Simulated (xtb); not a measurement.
# C3H5OSi (SMILES [C]#C[SiH2]OC) at GFN1-xTB

Aim: the vertical ionisation energy of C3H5OSi at GFN1-xTB, from 2 runs. 

The calculation is run with xtb 6.7.1.

4 further runs of the same task are left out: 1 that didn't finish, 3 set aside as unsound or not needed.

### 1 The system as given

The species is C3H5OSi (10 atoms), meant as a doublet with charge 0. As SMILES, `[C]#C[SiH2]OC`. The coordinates come from a PBE0-D4/def2-TZVP relaxation. This is one conformer, not always the lowest.

Bond lengths: C1–C2 1.213 Å, C2–Si3 1.835 Å, Si3–O4 1.632 Å, O4–C5 1.411 Å, Si3–H6 1.485 Å, Si3–H7 1.476 Å, C5–H8 1.091 Å, C5–H9 1.096 Å, C5–H10 1.095 Å. Some angles: C1–C2–Si3 178.5°, C2–Si3–O4 110.6°, Si3–O4–C5 123.5°, C2–Si3–H6 106.5°, C2–Si3–H7 109.3°, O4–Si3–H6 111.5°, O4–Si3–H7 106.9°, O4–C5–H8 108.0°, O4–C5–H9 111.4°, O4–C5–H10 111.1°.

### 2 Energy and forces at GFN1-xTB

geom.xyz reads:

```xyz
10

C      1.36820000    -2.64700000     0.61240000
C      1.30450000    -1.47230000     0.31530000
Si     1.17210000     0.30910000    -0.10420000
O     -0.27440000     0.63350000    -0.78650000
C     -1.50950000     0.39700000    -0.14550000
H      1.35520000     1.05740000     1.16560000
H      2.20470000     0.65480000    -1.10120000
H     -2.30400000     0.75880000    -0.79910000
H     -1.57260000     0.92930000     0.81030000
H     -1.66110000    -0.67180000     0.03610000
```

Started as:

```
$ xtb geom.xyz --json -c 0 -u 1 --gfn 1 --grad > xtb.out
```

Output:

```text
* xtb version 6.7.1
[...]
          :  # basis functions                  36          :
[...]
          :  # electrons                        27          :
[...]
          :  Hamiltonian                  GFN1-xTB          :
[...]
          :  net charge                          0          :
          :  unpaired electrons                  1          :
[...]
   *** convergence criteria satisfied after 12 iterations ***
[...]
         ::                     SUMMARY                     ::
         :::::::::::::::::::::::::::::::::::::::::::::::::::::
         :: total energy             -15.488591719486 Eh    ::
         :: gradient norm              0.044539720070 Eh/a0 ::
         :: HOMO-LUMO gap              4.442199282369 eV    ::
         ::.................................................::
         :: SCC energy               -15.690443086279 Eh    ::
         :: -> electrostatic           0.033071756974 Eh    ::
         :: repulsion energy           0.205235192835 Eh    ::
         :: dispersion energy         -0.003383826043 Eh    ::
         :: halogen bond corr.         0.000000000000 Eh    ::
         :: add. restraining           0.000000000000 Eh    ::
         :: total charge               0.000000000000 e     ::
         :::::::::::::::::::::::::::::::::::::::::::::::::::::
[...]
        14        1.0000           -0.3983305             -10.8391 (HOMO)
        15                         -0.2350827              -6.3969 (LUMO)
[...]
     #   Z sym  total        # sym  WBO       # sym  WBO       # sym  WBO
 ---------------------------------------------------------------------------
     1   6      3.242 --     2      2.924     3      0.248
     2   6      3.937 --     1      2.924     3      0.972
     3  14      4.462 --     4      1.353     2      0.972     7      0.918
                             6      0.917     1      0.248
     4   8      2.344 --     3      1.353     5      0.905
     5   6      3.903 --     8      0.985     9      0.985    10      0.984
                             4      0.905
     6   1      0.992 --     3      0.917
     7   1      0.993 --     3      0.918
     8   1      1.017 --     5      0.985
     9   1      1.008 --     5      0.985
    10   1      1.010 --     5      0.984
 ---------------------------------------------------------------------------
[...]
          | TOTAL ENERGY              -15.488591719486 Eh   |
          | GRADIENT NORM               0.044539720070 Eh/α |
          | HOMO-LUMO GAP               4.442199282369 eV   |
           -------------------------------------------------
[...]
```

Standard error:

```text
normal termination of xtb
```

Run time: 0.026 s. Hardware: 1 thread of Arm Neoverse V1, shared host.

### 3 The singlet cation: energy and one-electron properties at GFN1-xTB

coord reads:

```
$coord angs
     1.3682000    -2.6470000     0.6124000  C
     1.3045000    -1.4723000     0.3153000  C
     1.1721000     0.3091000    -0.1042000  Si
    -0.2744000     0.6335000    -0.7865000  O
    -1.5095000     0.3970000    -0.1455000  C
     1.3552000     1.0574000     1.1656000  H
     2.2047000     0.6548000    -1.1012000  H
    -2.3040000     0.7588000    -0.7991000  H
    -1.5726000     0.9293000     0.8103000  H
    -1.6611000    -0.6718000     0.0361000  H
$end
```

Started as:

```
$ xtb coord -c 1 --gfn 1 --lmo --cma --parallel 1 | tee out.txt
```

Output:

```text
* xtb version 6.7.1
[...]
          :  # basis functions                  36          :
[...]
          :  # electrons                        26          :
[...]
          :  Hamiltonian                  GFN1-xTB          :
[...]
          :  net charge                          1          :
          :  unpaired electrons                  0          :
[...]
   *** convergence criteria satisfied after 19 iterations ***
[...]
         ::                     SUMMARY                     ::
         :::::::::::::::::::::::::::::::::::::::::::::::::::::
         :: total energy             -14.962423533321 Eh    ::
         :: gradient norm              0.117963642915 Eh/a0 ::
         :: HOMO-LUMO gap              0.160199586469 eV    ::
         ::.................................................::
         :: SCC energy               -15.164274900113 Eh    ::
         :: -> electrostatic           0.123044576121 Eh    ::
         :: repulsion energy           0.205235192835 Eh    ::
         :: dispersion energy         -0.003383826043 Eh    ::
         :: halogen bond corr.         0.000000000000 Eh    ::
         :: add. restraining           0.000000000000 Eh    ::
         :: total charge               1.000000000000 e     ::
         :::::::::::::::::::::::::::::::::::::::::::::::::::::
[...]
        13        1.9137           -0.6515277             -17.7290 (HOMO)
        14        0.0863           -0.6456404             -17.5688 (LUMO)
[...]
     #   Z sym  total        # sym  WBO       # sym  WBO       # sym  WBO
 ---------------------------------------------------------------------------
     1   6      3.645 --     2      3.138     3      0.293
     2   6      3.863 --     1      3.138     3      0.686
     3  14      4.152 --     4      1.454     6      0.821     7      0.811
                             2      0.686     1      0.293
     4   8      2.438 --     3      1.454     5      0.867
     5   6      3.853 --     9      0.975     8      0.962    10      0.958
                             4      0.867
     6   1      0.941 --     3      0.821
     7   1      0.950 --     3      0.811
     8   1      0.998 --     5      0.962
     9   1      0.995 --     5      0.975
    10   1      1.001 --     5      0.958
 ---------------------------------------------------------------------------
[...]
          | TOTAL ENERGY              -14.962423533321 Eh   |
          | GRADIENT NORM               0.117963642915 Eh/α |
          | HOMO-LUMO GAP               0.160199586469 eV   |
           -------------------------------------------------
[...]
```

Standard error:

```text
normal termination of xtb
```

Run time: 0.03 s. Hardware: 1 thread of Arm Neoverse V1, shared host.

Atomic charges (e):

```tsv
atom	Mulliken
C1	+0.232
C2	+0.070
Si3	+0.562
O4	-0.351
C5	+0.183
H6	+0.038
H7	+0.062
H8	+0.086
H9	+0.060
H10	+0.059
```

### 4 Results

At GFN1-xTB:

```
                                          quantity         value
                     doublet C3H5OSi: total energy  -15.48859 Eh
                    doublet C3H5OSi: dipole moment        1.97 D
      doublet C3H5OSi: HOMO energy (partly filled)     -10.84 eV
                      doublet C3H5OSi: LUMO energy      -6.40 eV
                doublet C3H5OSi: dispersion energy  -8.88 kJ/mol
         doublet C3H5OSi: largest force on an atom    1.203 eV/Å
                      singlet cation: total energy  -14.96242 Eh
                       singlet cation: HOMO energy     -17.73 eV
                       singlet cation: LUMO energy     -17.57 eV
                     singlet cation: HOMO–LUMO gap       0.16 eV
                 singlet cation: dispersion energy  -8.88 kJ/mol
vertical ionisation energy (to the singlet cation)     14.318 eV
```

In words: Removing an electron at fixed nuclei costs 14.32 eV (1381 kJ/mol). The largest force (doublet C3H5OSi) is 1.20 eV/Å: the shape isn't a stationary point for this species at this level. Only the singlet of the ionised species was computed; a triplet could lie lower. xTB total energies overstate such differences by several eV unless an empirical shift is taken off; none is applied here. Mulliken charges (singlet cation) run from -0.35 on O4 to +0.56 on Si3.
